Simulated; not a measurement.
# 6 CH3OH in a periodic box: molecular dynamics, part 3 of 3

The plan is to see how the packed molecules move, order and perhaps react. The start is relaxed first. Runs: 210 steps of 0.5 fs under a Langevin thermostat at 250 K; 260 steps of 0.75 fs at constant energy, with velocities drawn for 250 K. The molecules were packed at random to 0.794 g/cm³.

DFT PBE+D3(BJ), plane waves, PAW, scalar-relativistic, no spin polarisation. Earlier steps stand in the parts before.

## (11) Frames from the trajectory

Positions (Å) and forces (eV/Å):

```xyz
36
Lattice="7.380 0.000 0.000 0.000 7.380 0.000 0.000 0.000 7.380" Properties=species:S:1:pos:R:3:forces:R:3 pbc="T T T" time_fs=65.2 T=193 dE=0.2618
C     7.562    0.206    5.601    1.795   -0.848   -0.737
O     6.745    1.326    5.867    0.483    0.008   -0.571
H     8.316    0.345    4.751   -1.366    0.486    0.489
H     5.995    1.023    6.394   -0.584   -0.100    0.369
H     8.279   -0.008    6.405   -0.337   -0.060    0.555
H     7.020   -0.728    5.376   -0.192    0.218    0.072
C     6.624    1.445    2.085   -0.273   -1.465    1.134
O     7.231    0.163    1.715   -0.694    0.793   -0.504
H     6.971    2.154    1.382    0.445    1.083   -0.838
H     7.651   -0.173    2.500    0.369   -0.377    0.684
H     5.510    1.353    1.976    0.624    0.082    0.355
H     6.957    1.746    3.121   -0.550   -0.241   -0.962
C     4.508    5.246    6.261   -0.545    1.339   -0.060
O     3.439    5.713    5.418    0.079    1.282   -1.298
H     3.970    4.584    6.937    0.327   -0.355    0.127
H     3.721    6.360    4.685   -0.006   -1.287    1.615
H     5.289    4.788    5.681    0.500   -0.755   -0.316
H     4.996    6.070    6.840   -0.349   -0.342   -0.166
C     4.220    4.305    2.161   -1.226   -1.071    1.537
O     3.229    3.401    1.573    1.008    0.877    0.723
H     3.620    5.132    2.522   -0.172    0.292    0.406
H     3.704    2.713    1.095    0.212   -0.540   -0.199
H     4.872    3.929    3.016   -1.034   -0.251   -0.639
H     4.900    4.723    1.489    1.206    0.540   -1.715
C     3.382    1.755    6.010    0.768   -1.185    0.184
O     3.925    0.797    7.008    0.430    1.184   -0.358
H     2.429    2.149    6.328   -0.282    0.498    0.373
H     3.385   -0.002    7.137   -0.329    0.271   -0.530
H     4.179    2.534    5.906   -0.756   -0.511   -0.010
H     3.173    1.265    5.034    0.411    0.142    0.246
C     0.605    4.136    3.809   -1.920    0.157   -0.591
O     1.013    3.024    4.546    0.530   -0.367    0.499
H     0.917    3.963    2.787    0.807    0.392   -0.537
H     0.303    2.576    5.049   -0.228    0.522    0.013
H    -0.529    4.158    3.622    0.945    0.218    0.790
H     0.954    5.120    4.212   -0.097   -0.629   -0.140
36
Lattice="7.380 0.000 0.000 0.000 7.380 0.000 0.000 0.000 7.380" Properties=species:S:1:pos:R:3:forces:R:3 pbc="T T T" time_fs=129.8 T=276 dE=-0.1165
C     7.447    0.205    5.972    1.412   -0.737   -1.105
O     6.597    1.316    5.819    0.616    0.242   -0.331
H     8.213    0.164    5.090   -1.279   -0.008    1.304
H     5.740    1.056    6.223   -0.602    0.620    0.166
H     7.993    0.244    6.936   -0.084   -0.076   -0.433
H     6.856   -0.738    5.957    0.299    0.154   -0.032
C     6.580    1.310    2.051    1.333   -0.418    1.088
O     7.283    0.094    1.664   -0.329    0.408    0.229
H     6.821    2.118    1.370    0.149    0.447   -0.267
H     8.233    0.305    1.722   -0.245   -0.059    0.085
H     5.520    1.131    1.985   -0.577   -0.391    0.029
H     6.884    1.584    3.105   -0.452   -0.091   -0.926
C     4.128    5.017    6.368   -1.013    1.173    0.260
O     3.835    5.934    5.277    1.852   -0.239   -1.158
H     3.148    4.999    6.865    0.311   -0.481    0.338
H     4.561    5.762    4.592   -1.248    0.631    1.089
H     4.354    4.037    5.958    0.391   -0.118    0.290
H     4.874    5.449    7.086   -0.143   -0.500   -0.553
C     4.347    4.250    2.492   -0.062   -1.383    0.162
O     3.530    3.418    1.612    0.283    0.098    0.415
H     3.711    5.081    2.803   -0.172    0.114   -0.185
H     3.876    2.505    1.464    0.218    0.874    0.355
H     4.653    3.719    3.456   -0.295    0.270   -1.103
H     5.252    4.636    1.984   -0.178   -0.151    0.085
C     3.286    1.801    5.899    0.577    0.647    1.229
O     4.204    1.007    6.729   -0.769   -0.465   -0.531
H     2.363    1.273    5.696   -0.166   -0.156    0.091
H     4.042    0.097    6.398    0.128   -0.244   -0.054
H     3.115    2.674    6.562   -0.382   -0.239   -0.753
H     3.729    2.105    4.941    0.193   -0.025    0.039
C     0.321    4.161    3.810   -1.216   -0.082    0.740
O     0.850    3.018    4.409   -0.152   -1.501    1.111
H     0.686    4.161    2.806    0.189    0.423   -1.057
H     0.177    2.562    5.000    0.489    0.538   -0.499
H    -0.807    4.153    3.806    0.856    0.087   -0.080
H     0.659    5.037    4.359    0.071    0.637   -0.035
36
Lattice="7.380 0.000 0.000 0.000 7.380 0.000 0.000 0.000 7.380" Properties=species:S:1:pos:R:3:forces:R:3 pbc="T T T" time_fs=195.0 T=272 dE=-0.0996
C     7.038   -0.010    5.956    0.502    0.891   -0.801
O     6.788    1.361    5.769   -0.362    1.323   -0.090
H     6.551   -0.530    5.111    0.646   -0.416    0.355
H     5.819    1.543    5.917    0.323   -0.247    0.299
H     8.115   -0.113    5.920    0.471   -0.329   -0.432
H     6.801   -0.293    6.955   -0.815   -0.797    0.816
C     6.334    1.025    2.019    0.948    0.989    1.188
O     7.362    0.003    1.903   -0.045    0.758    0.412
H     6.453    1.876    1.294    0.134   -0.638    0.379
H     8.081    0.319    2.499   -0.409   -0.272   -0.570
H     5.356    0.597    1.887   -0.527   -0.606   -0.291
H     6.363    1.442    3.075   -0.072   -0.193   -1.022
C     3.888    5.340    6.421    0.461    0.385    1.044
O     4.374    6.186    5.354   -2.253    0.362    0.532
H     3.047    5.821    6.960    0.250    0.295   -0.457
H     5.298    6.115    5.162    1.040   -0.702    0.188
H     3.486    4.426    6.038   -0.098   -0.846   -0.433
H     4.621    5.112    7.234   -0.079    0.130   -0.741
C     4.250    3.915    2.618   -0.435    0.283   -1.220
O     3.653    3.313    1.432    0.864   -1.148    0.309
H     3.562    4.724    2.886    0.208    0.349   -0.081
H     4.023    2.381    1.341   -0.539    1.421   -0.088
H     4.145    3.221    3.446    0.706   -0.278    0.353
H     5.284    4.329    2.390   -0.882   -0.588    0.550
C     3.134    1.648    5.709   -0.572    0.615    1.085
O     4.150    1.192    6.627   -0.227   -0.356   -0.776
H     2.910    0.938    4.935    0.224   -0.630   -0.650
H     4.302    0.279    6.260    0.145   -0.079    0.332
H     2.170    1.834    6.217    0.251    0.013    0.256
H     3.438    2.586    5.275    0.142    0.453   -0.338
C     0.426    4.360    3.968    0.223    1.206    1.810
O     0.967    3.123    4.263    0.467   -1.272   -0.273
H     0.493    4.607    2.931   -0.436   -0.083   -1.112
H     0.433    2.643    4.923   -0.239   -0.160    0.038
H    -0.568    4.518    4.432   -0.092   -0.167   -0.612
H     1.051    5.123    4.464    0.075    0.337    0.040
```

Reading of run 2. The temperature starts at 250 K and averages 264 K in the second half, where it ranges from 212 to 309 K; the start was no minimum (force components up to 1.9 eV/Å), and the potential energy that it sheds (2 meV/atom) turns into motion. The total energy strays from its start by at most 0.19 meV/atom, 0.6 % of the mean kinetic energy, so a step of 0.75 fs is short enough over this time. Over the second half H atoms stand 1.3 Å (root mean square) from where they began, and the farthest move is 2.4 Å.

## (12) Summary of results

What follows sums up all 3 parts.

| quantity | value |
| --- | --- |
| relaxation of the start | 5 moves, 0.980 eV lower |
| run 1: length | 210 steps of 0.5 fs |
| run 1: temperature, first and last step | 243 and 290 K |
| run 1: temperature, second half | mean 230 K, from 197 to 290 K |
| run 1: potential energy, second half | +21 meV/atom from this run's first step |
| run 1: mean square displacement, second half | H 0.201, O 0.063, C 0.054 Å² |
| run 2: length | 260 steps of 0.75 fs |
| run 2: temperature, first and last step | 250 and 272 K |
| run 2: temperature, second half | mean 264 K, from 212 to 309 K |
| run 2: potential energy, second half | -2 meV/atom from this run's first step |
| run 2: largest change of the total energy | 0.19 meV/atom |
| run 2: mean square displacement, second half | H 1.6, C 0.337, O 0.322 Å² |

Mean temperatures of the second halves: 230 K, 264 K. In the last run: over the second half H atoms stand 1.3 Å (root mean square) from where they began, and the farthest move is 2.4 Å. 195 fs on 36 atoms is far too short and small for converged averages. The nuclei move classically, without zero-point motion, which matters most for hydrogen. Accuracy level and mesh were kept low to afford the steps.

Wall time of the runs with 36 atoms in the input: PBE-D3(BJ) relaxation, 22 s; PBE-D3(BJ) dynamics run (2 runs), 7.6 to 9.9 min each. They ran on one thread of Intel Xeon Platinum 8175M (Skylake/Cascade Lake). Launch command: `dft run input.yaml --threads 1 --pin off --max-ram 3072MiB --backend cpu --events-out ev --progress --plain --runs-dir out`. This isn't a like-for-like benchmark. The hosts were shared, so the times are rough. The program was a development build.
